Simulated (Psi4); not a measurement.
# InCNClF (SMILES N#[C][In]([F])[Cl]) at B3LYP/def2-SVP (core potential), part 2 of 2

Psi4 1.11. Earlier steps stand in the parts before.

## (3) The triplet: energy and forces at UB3LYP/def2-SVP (core potential)

job.in

```
memory 2200 mb

molecule system {
  0 3
  N     -1.392600     1.451400     1.648800
  C     -0.781900     0.784400     0.934900
  In     0.330400    -0.389600    -0.376400
  F      0.434400    -2.280900    -0.039700
  Cl     1.459700     0.361000    -2.209100
  symmetry c1
  no_reorient
  no_com
}

set reference uks
set puream true
set e_convergence 1e-09
set d_convergence 1e-08
set scf_type pk
set dft_radial_points 99
set dft_spherical_points 590
set maxiter 100

energy_value, wavefunction = gradient("b3lyp/def2-SVP", return_wfn=True)
oeprop(wavefunction, "QUADRUPOLE", "MULLIKEN_CHARGES", "MAYER_INDICES", title="B3LYP")
```

Launch:

```console
$ psi4 -i job.in -o job.out -n 1
```

job.out:

```text
Psi4 1.11 release

gradient() will perform analytic gradient computation.

   => Loading Basis Set <=

    Name: DEF2-SVP
    Role: ORBITAL
    Keyword: BASIS

    !!!  WARNING: ECP capability is in beta. Please check occupations closely.  !!!

         ---------------------------------------------------------
                                   SCF
                              UKS Reference
                        1 Threads,   2098 MiB Core
         ---------------------------------------------------------

  ==> Geometry <==

    Molecular point group: c1
    Full point group: C1

    Geometry (in Angstrom), charge = 0, multiplicity = 3:

       Center              X                  Y                   Z               Mass
    ------------   -----------------  -----------------  -----------------  -----------------
         N           -1.392600000000     1.451400000000     1.648800000000    14.003074004430
         C           -0.781900000000     0.784400000000     0.934900000000    12.000000000000
         IN           0.330400000000    -0.389600000000    -0.376400000000   114.903878776000
         F            0.434400000000    -2.280900000000    -0.039700000000    18.998403162730
         CL           1.459700000000     0.361000000000    -2.209100000000    34.968852682000

  Running in c1 symmetry.

  Rotational constants: A =      0.11551  B =      0.04526  C =      0.03252 [cm^-1]
  Rotational constants: A =   3463.02331  B =   1356.96944  C =    974.94385 [MHz]
  Nuclear repulsion =  275.341192797407359

  Charge       = 0
  Multiplicity = 3
  Electrons    = 60
  Nalpha       = 31
  Nbeta        = 29

  ==> Algorithm <==

  SCF Algorithm Type is PK.
  DIIS enabled.
  MOM disabled.
  Fractional occupation disabled.
  Guess Type is SAD.
  Energy threshold   = 1.00e-09
  Density threshold  = 1.00e-08
  Integral threshold = 1.00e-12

  ==> Primary Basis <==

  Basis Set: DEF2-SVP
    Blend: DEF2-SVP
    Number of shells: 36
    Number of basis functions: 86
    Number of Cartesian functions: 92
    Spherical Harmonics?: true
    Max angular momentum: 2

  Core potential: DEF2-SVP
    Number of shells: 4
    Number of ECP primitives: 18
    Number of ECP core electrons: 28
    Max angular momentum: 3

  ==> DFT Potential <==

   => LibXC <=

    Version 7.1.2

   => Composite Functional: B3LYP <=

    B3LYP Hyb-GGA Exchange-Correlation Functional

    Deriv               =              1
    GGA                 =           TRUE
    Meta                =          FALSE

    Exchange Hybrid     =           TRUE
    MP2 Hybrid          =          FALSE

   => Exchange Functionals <=

    0.0800   Slater exchange
    0.7200         Becke 88

   => Exact (HF) Exchange <=

    0.2000               HF

   => Correlation Functionals <=

    0.1900   Vosko, Wilk & Nusair (VWN5_RPA)
    0.8100   Lee, Yang & Parr

   => LibXC Density Thresholds  <==

    XC_HYB_GGA_XC_B3LYP:  1.00E-15

   => Molecular Quadrature <=

    Radial Scheme          =       TREUTLER
    Pruning Scheme         =           NONE
    Nuclear Scheme         =       TREUTLER

    Blocking Scheme        =         OCTREE
    BS radius alpha        =              1
    Pruning alpha          =              1
    Radial Points          =             99
    Spherical Points       =            590
    Total Points           =         279220
    Total Blocks           =           2127
    Max Points             =            256
    Max Functions          =             80
    Weights Tolerance      =       1.00E-15

  ==> Integral Setup <==

  Using in-core PK algorithm.
   Calculation information:
      Number of atoms:                   5
      Number of AO shells:              36
      Number of primitives:             77
      Number of atomic orbitals:        92
      Number of basis functions:        86

      Integral cutoff                 1.00e-12
      Number of threads:                 1

  Performing in-core PK
  Using 13998822 doubles for integral storage.
  We computed 171238 shell quartets total.
  Whereas there are 222111 unique shell quartets.

  ==> DiskJK: Disk-Based J/K Matrices <==

    J tasked:                  Yes
    K tasked:                  Yes
    wK tasked:                  No
    Memory [MiB]:             1104
    Schwarz Cutoff:          1E-12

  Cached 100.0% of DFT collocation blocks in 0.458 [GiB].

  Minimum eigenvalue in the overlap matrix is 2.8750467858E-03.
  Reciprocal condition number of the overlap matrix is 7.3218003364E-04.
    Using symmetric orthogonalization.

  ==> Pre-Iterations <==

  SCF Guess: Superposition of Atomic Densities via on-the-fly atomic UHF (no occupation information).

   -------------------------
    Irrep   Nso     Nmo
   -------------------------
     A         86      86
   -------------------------
    Total      86      86
   -------------------------

  ==> Iterations <==

                        Total Energy        Delta E     RMS |[F,P]|

   @UKS iter SAD:  -841.36398298438621   -8.41364e+02   0.00000e+00
   @UKS iter   1:  -842.10898345378860   -7.45000e-01   1.00731e-02 DIIS/ADIIS
   @UKS iter   2:  -833.69611948992736    8.41286e+00   3.15150e-02 DIIS/ADIIS
   @UKS iter   3:  -841.83213938221252   -8.13602e+00   1.49724e-02 DIIS/ADIIS
   @UKS iter   4:  -842.13263729894209   -3.00498e-01   9.81250e-03 DIIS/ADIIS
   @UKS iter   5:  -842.55322488226921   -4.20588e-01   3.62317e-03 DIIS/ADIIS
   @UKS iter   6:  -842.44947427739578    1.03751e-01   5.00582e-03 DIIS/ADIIS
   @UKS iter   7:  -842.63225845544855   -1.82784e-01   1.59718e-03 DIIS/ADIIS
   @UKS iter   8:  -842.64993359731830   -1.76751e-02   1.00829e-03 DIIS/ADIIS
   @UKS iter   9:  -842.65436286070474   -4.42926e-03   7.42735e-04 DIIS/ADIIS
   @UKS iter  10:  -842.65917133629750   -4.80848e-03   2.02641e-04 DIIS/ADIIS
   @UKS iter  11:  -842.66011298434739   -9.41648e-04   1.64602e-04 DIIS/ADIIS
   @UKS iter  12:  -842.66025543684930   -1.42453e-04   1.85502e-04 DIIS/ADIIS
   @UKS iter  13:  -842.66048463562902   -2.29199e-04   8.69011e-05 DIIS
   @UKS iter  14:  -842.66073168749790   -2.47052e-04   7.34121e-05 DIIS
   @UKS iter  15:  -842.66079808791767   -6.64004e-05   3.14764e-05 DIIS
   @UKS iter  16:  -842.66086874015809   -7.06522e-05   1.59486e-05 DIIS
   @UKS iter  17:  -842.66088267103805   -1.39309e-05   1.47051e-05 DIIS
   @UKS iter  18:  -842.66090205266164   -1.93816e-05   2.09494e-05 DIIS
   @UKS iter  19:  -842.66091231989901   -1.02672e-05   1.21099e-05 DIIS
   @UKS iter  20:  -842.66091828249591   -5.96260e-06   6.00304e-06 DIIS
   @UKS iter  21:  -842.66092223694568   -3.95445e-06   4.35661e-06 DIIS
   @UKS iter  22:  -842.66092417713980   -1.94019e-06   3.38717e-06 DIIS
   @UKS iter  23:  -842.66092554328645   -1.36615e-06   2.49167e-06 DIIS
   @UKS iter  24:  -842.66092589585082   -3.52564e-07   8.22175e-07 DIIS
   @UKS iter  25:  -842.66092593550331   -3.96525e-08   5.30418e-07 DIIS
   @UKS iter  26:  -842.66092594219606   -6.69274e-09   4.18184e-07 DIIS
   @UKS iter  27:  -842.66092594563111   -3.43505e-09   3.52614e-07 DIIS
   @UKS iter  28:  -842.66092594688496   -1.25385e-09   3.48698e-07 DIIS
   @UKS iter  29:  -842.66092594622285    6.62112e-10   2.08214e-07 DIIS
   @UKS iter  30:  -842.66092594793349   -1.71065e-09   6.32731e-08 DIIS
   @UKS iter  31:  -842.66092594806878   -1.35287e-10   5.96120e-08 DIIS
   @UKS iter  32:  -842.66092594813108   -6.23004e-11   3.50160e-08 DIIS
   @UKS iter  33:  -842.66092594818178   -5.07043e-11   1.98089e-08 DIIS
   @UKS iter  34:  -842.66092594819304   -1.12550e-11   6.96576e-09 DIIS
  Energy and wave function converged.

  ==> Post-Iterations <==

   Electrons on quadrature grid:
      Nalpha   =   31.0000003775 ; deviation = 3.775e-07
      Nbeta    =   29.0000005802 ; deviation = 5.802e-07
      Ntotal   =   60.0000009578 ; deviation = 9.578e-07

   @Spin Contamination Metric:   6.518420272E-03
   @S^2 Expected:                2.000000000E+00
   @S^2 Observed:                2.006518420E+00
   @S   Expected:                1.000000000E+00
   @S   Observed:                1.000000000E+00

    Orbital Energies [Eh]
    ---------------------

    Alpha Occupied:

       1A   -101.583522     2A    -24.652239     3A    -14.357979
       4A    -10.226862     5A     -9.538912     6A     -7.310663
       7A     -7.300326     8A     -7.295839     9A     -4.710918
      10A     -3.114848    11A     -3.114256    12A     -3.111216
      13A     -1.114123    14A     -0.919511    15A     -0.909378
      16A     -0.814199    17A     -0.804202    18A     -0.800664
      19A     -0.799654    20A     -0.795935    21A     -0.529294
      22A     -0.458739    23A     -0.439492    24A     -0.420913
      25A     -0.402198    26A     -0.390017    27A     -0.383504
      28A     -0.378283    29A     -0.369706    30A     -0.368940
      31A     -0.157019

    Alpha Virtual:

      32A     -0.092998    33A     -0.033364    34A      0.035684
      35A      0.053281    36A      0.069760    37A      0.091809
      38A      0.148706    39A      0.174817    40A      0.209251
      41A      0.319224    42A      0.358407    43A      0.368028
      44A      0.402101    45A      0.463535    46A      0.495499
      47A      0.524850    48A      0.542661    49A      0.602088
      50A      0.644300    51A      0.685969    52A      0.693081
      53A      0.693552    54A      0.743118    55A      0.755040
      56A      0.794721    57A      0.851498    58A      0.853796
      59A      0.895032    60A      0.950186    61A      0.965317
      62A      1.159767    63A      1.183990    64A      1.246332
      65A      1.248550    66A      1.309466    67A      1.597660
      68A      1.606083    69A      1.645398    70A      1.668351
      71A      1.736064    72A      2.244485    73A      2.245709
      74A      2.490520    75A      2.831187    76A      2.835864
      77A      3.100155    78A      3.106277    79A      3.109907
      80A      3.124948    81A      3.168199    82A      3.276218
      83A     15.863383    84A     16.729308    85A     17.414415
      86A     60.869410

    Beta Occupied:

       1A   -101.577362     2A    -24.642756     3A    -14.355811
       4A    -10.219297     5A     -9.532931     6A     -7.295511
       7A     -7.293430     8A     -7.292128     9A     -4.706049
      10A     -3.111042    11A     -3.108795    12A     -3.107438
      13A     -1.090772    14A     -0.911314    15A     -0.874522
      16A     -0.805225    17A     -0.799290    18A     -0.795679
      19A     -0.791140    20A     -0.785597    21A     -0.500550
      22A     -0.432531    23A     -0.389210    24A     -0.389019
      25A     -0.374188    26A     -0.374117    27A     -0.365031
      28A     -0.363656    29A     -0.352253

    Beta Virtual:

      30A     -0.307940    31A     -0.077958    32A     -0.075775
      33A     -0.023341    34A      0.047476    35A      0.063835
      36A      0.077618    37A      0.099311    38A      0.157761
      39A      0.190764    40A      0.223521    41A      0.329525
      42A      0.373731    43A      0.381352    44A      0.413443
      45A      0.477575    46A      0.511056    47A      0.543125
      48A      0.548987    49A      0.612053    50A      0.650304
      51A      0.711213    52A      0.725204    53A      0.729479
      54A      0.759775    55A      0.792536    56A      0.811698
      57A      0.854092    58A      0.867136    59A      0.903221
      60A      0.973044    61A      0.979153    62A      1.168633
      63A      1.203100    64A      1.254857    65A      1.265118
      66A      1.319039    67A      1.609255    68A      1.616814
      69A      1.663093    70A      1.686298    71A      1.753838
      72A      2.245987    73A      2.247284    74A      2.508935
      75A      2.842923    76A      2.847945    77A      3.111076
      78A      3.113601    79A      3.125111    80A      3.146703
      81A      3.191880    82A      3.289766    83A     15.868992
      84A     16.732823    85A     17.418046    86A     60.852449

    Final Occupation by Irrep:
              A
    DOCC [    29 ]
    SOCC [     2 ]
    NA   [    31 ]
    NB   [    29 ]

  @UKS Final Energy:  -842.66092594819304

   => Energetics <=

    Nuclear Repulsion Energy =            275.3411927974073592
    One-Electron Energy =               -1782.7897636627790234
    Two-Electron Energy =                 719.5988223509103818
    DFT Exchange-Correlation Energy =     -54.8111774337316575
    Empirical Dispersion Energy =           0.0000000000000000
    VV10 Nonlocal Energy =                  0.0000000000000000
    Total Energy =                       -842.6609259481930394

  UHF NO Occupations:
  HONO-2 :   29  A 1.9985421
  HONO-1 :   30  A 1.0000000
  HONO-0 :   31  A 1.0000000
  LUNO+0 :   32  A 0.0014579
  LUNO+1 :   33  A 0.0007833
  LUNO+2 :   34  A 0.0002664
  LUNO+3 :   35  A 0.0002528

Computation Completed

Properties will be evaluated at   0.000000,   0.000000,   0.000000 [a0]

Properties computed using the SCF density matrix

 Multipole Moments:

 ------------------------------------------------------------------------------------
     Multipole            Electronic (a.u.)      Nuclear  (a.u.)        Total (a.u.)
 ------------------------------------------------------------------------------------

 L = 1.  Multiply by 2.5417464519 to convert [e a0] to [Debye]
 Dipole X            :        -39.4536583           40.1062245            0.6525661
 Dipole Y            :         14.9330026          -14.5631744            0.3698283
 Dipole Z            :         53.1270204          -54.1697553           -1.0427348
 Magnitude           :                                                    1.2844888

 ------------------------------------------------------------------------------------

	total time  =         40 seconds =       0.67 minutes

         ------------------------------------------------------------
                                   SCF GRAD
         ------------------------------------------------------------

  ==> Geometry <==

    Molecular point group: c1
    Full point group: C1

    Geometry (in Angstrom), charge = 0, multiplicity = 3:

       Center              X                  Y                   Z               Mass
    ------------   -----------------  -----------------  -----------------  -----------------
         N           -1.392600000000     1.451400000000     1.648800000000    14.003074004430
         C           -0.781900000000     0.784400000000     0.934900000000    12.000000000000
         IN           0.330400000000    -0.389600000000    -0.376400000000   114.903878776000
         F            0.434400000000    -2.280900000000    -0.039700000000    18.998403162730
         CL           1.459700000000     0.361000000000    -2.209100000000    34.968852682000

  Nuclear repulsion =  275.341192797407359

  ==> Basis Set <==

  Basis Set: DEF2-SVP
    Blend: DEF2-SVP
    Number of shells: 36
    Number of basis functions: 86
    Number of Cartesian functions: 92
    Spherical Harmonics?: true
    Max angular momentum: 2

  Core potential: DEF2-SVP
    Number of shells: 4
    Number of ECP primitives: 18
    Number of ECP core electrons: 28
    Max angular momentum: 3

  ==> DirectJKGrad: Integral-Direct SCF Gradients <==

    Gradient:                    1
    J tasked:                  Yes
    K tasked:                  Yes
    wK tasked:                  No
    Integrals threads:           1
    Schwarz Cutoff:          1E-12

  ==> DFT Potential <==

   => LibXC <=

    Version 7.1.2

   => Composite Functional: B3LYP <=

    B3LYP Hyb-GGA Exchange-Correlation Functional

    Deriv               =              1
    GGA                 =           TRUE
    Meta                =          FALSE

    Exchange Hybrid     =           TRUE
    MP2 Hybrid          =          FALSE

   => Exchange Functionals <=

    0.0800   Slater exchange
    0.7200         Becke 88

   => Exact (HF) Exchange <=

    0.2000               HF

   => Correlation Functionals <=

    0.1900   Vosko, Wilk & Nusair (VWN5_RPA)
    0.8100   Lee, Yang & Parr

   => LibXC Density Thresholds  <==

    XC_HYB_GGA_XC_B3LYP:  1.00E-15

   => Molecular Quadrature <=

    Radial Scheme          =       TREUTLER
    Pruning Scheme         =           NONE
    Nuclear Scheme         =       TREUTLER

    Blocking Scheme        =         OCTREE
    BS radius alpha        =              1
    Pruning alpha          =              1
    Radial Points          =             99
    Spherical Points       =            590
    Total Points           =         279220
    Total Blocks           =           2127
    Max Points             =            256
    Max Functions          =             80
    Weights Tolerance      =       1.00E-15

  -Total Gradient:
     Atom            X                  Y                   Z
    ------   -----------------  -----------------  -----------------
       1        0.017896948627    -0.022008805463    -0.020290021240
       2        0.014531749794    -0.008479743712    -0.018889504000
       3        0.013344874845     0.014938282181    -0.023275404629
       4        0.000866424017     0.050325213108    -0.014220612623
       5       -0.046663599999    -0.034767250326     0.076707829410

	total time  =          7 seconds =       0.12 minutes

Properties will be evaluated at   0.000000,   0.000000,   0.000000 [a0]

Properties computed using the B3LYP density matrix

 Multipole Moments:

 ------------------------------------------------------------------------------------
     Multipole            Electronic (a.u.)      Nuclear  (a.u.)        Total (a.u.)
 ------------------------------------------------------------------------------------

 L = 1.  Multiply by 2.5417464519 to convert [e a0] to [Debye]
 Dipole X            :        -39.4536583           40.1062245            0.6525661
 Dipole Y            :         14.9330026          -14.5631744            0.3698283
 Dipole Z            :         53.1270204          -54.1697553           -1.0427348
 Magnitude           :                                                    1.2844888

 L = 2.  Multiply by 1.3450342976 to convert [e a0^2] to [Debye ang]
 Quadrupole XX       :       -242.7971799          205.1813724          -37.6158075
 Quadrupole XY       :         75.9020854          -73.1743324            2.7277531
 Quadrupole XZ       :        280.2158089         -278.7010495            1.5147594
 Quadrupole YY       :       -296.0759067          252.3428166          -43.7330902
 Quadrupole YZ       :        -43.0115031           41.0271236           -1.9843796
 Quadrupole ZZ       :       -431.4012921          393.6224309          -37.7788612
 Traceless XX        :         80.6276130          -78.5341675            2.0934455
 Traceless YY        :         27.3488862          -31.3727234           -4.0238372
 Traceless ZZ        :       -107.9764992          109.9068909            1.9303918

 ------------------------------------------------------------------------------------
  Mulliken Charges: (a.u.)
   Center  Symbol    Alpha    Beta     Spin     Total
       1     N     3.48860  3.43932  0.04928  0.07208
       2     C     3.23849  2.95816  0.28032 -0.19665
       3    IN    10.64796  9.95572  0.69224  0.39631
       4     F     4.79282  4.55721  0.23561 -0.35004
       5    CL     8.83213  8.08958  0.74255  0.07829

   Total alpha = 31.00000, Total beta = 29.00000, Total charge = -0.00000

  Mayer Bond Indices:

  Total Bond Index:
  Irrep: 1 Size: 5 x 5

                 1                   2                   3                   4                   5

    1     0.00000000000000     2.91577954108174     0.05115048048292     0.02109688493124     0.10789183795133
    2     2.91577954108174     0.00000000000000     0.70264294207786     0.00164607626716     0.08285234638242
    3     0.05115048048292     0.70264294207786     0.00000000000000     0.79804451177156     0.68976392190678
    4     0.02109688493124     0.00164607626716     0.79804451177156     0.00000000000000     0.18336786274354
    5     0.10789183795133     0.08285234638242     0.68976392190678     0.18336786274354     0.00000000000000

  Alpha Contribution:
  Irrep: 1 Size: 5 x 5

                 1                   2                   3                   4                   5

    1     0.00000000000000     1.45369852752984     0.02264638907506     0.00115554684900     0.00082423609642
    2     1.45369852752984     0.00000000000000     0.28488642059477     0.00032875378457    -0.00600030064255
    3     0.02264638907506     0.28488642059477     0.00000000000000     0.33130229378855     0.19986737748424
    4     0.00115554684900     0.00032875378457     0.33130229378855     0.00000000000000    -0.00131345577014
    5     0.00082423609642    -0.00600030064255     0.19986737748424    -0.00131345577014     0.00000000000000

  Beta Contribution:
  Irrep: 1 Size: 5 x 5

                 1                   2                   3                   4                   5

    1     0.00000000000000     1.46208101355190     0.02850409140786     0.01994133808224     0.10706760185492
    2     1.46208101355190     0.00000000000000     0.41775652148309     0.00131732248259     0.08885264702497
    3     0.02850409140786     0.41775652148309     0.00000000000000     0.46674221798300     0.48989654442254
    4     0.01994133808224     0.00131732248259     0.46674221798300     0.00000000000000     0.18468131851368
    5     0.10706760185492     0.08885264702497     0.48989654442254     0.18468131851368     0.00000000000000

  Atomic Valences:

 #  #
 Irrep: 1
      1:    3.095918744447228
      2:    3.702920905809177
      3:    2.241601856239117
      4:    1.004155335713495
      5:    1.063875968984073

    Psi4 run time: 0:00:47.16
```

Wall time 49 s (1 thread of AMD EPYC 7R43 (Zen 3), shared host); peak memory 0.79 GiB.

## (4) What came out

This closing draws on all 2 parts.

Level: B3LYP/def2-SVP (core potential).

| quantity | value |
| --- | --- |
| singlet: total energy | -842.85996 Eh |
| singlet: dipole moment | 1.50 D |
| singlet: HOMO energy | -9.38 eV |
| singlet: LUMO energy | -2.83 eV |
| singlet: HOMO–LUMO gap | 6.55 eV |
| triplet: total energy | -842.66093 Eh |
| triplet: dipole moment | 3.26 D |
| triplet: HOMO energy (highest over α and β) | -4.27 eV |
| triplet: ⟨S²⟩ | 2.007 |
| triplet: largest force on an atom | 4.951 eV/Å |
| vertical energy of the triplet above the singlet | 5.416 eV |

What this shows: At this shape the triplet lies 5.42 eV (125 kcal/mol) above the singlet. Mulliken charges (singlet) run from -0.41 on F4 to +0.75 on In3. Mulliken charges (triplet) run from -0.35 on F4 to +0.40 on In3.
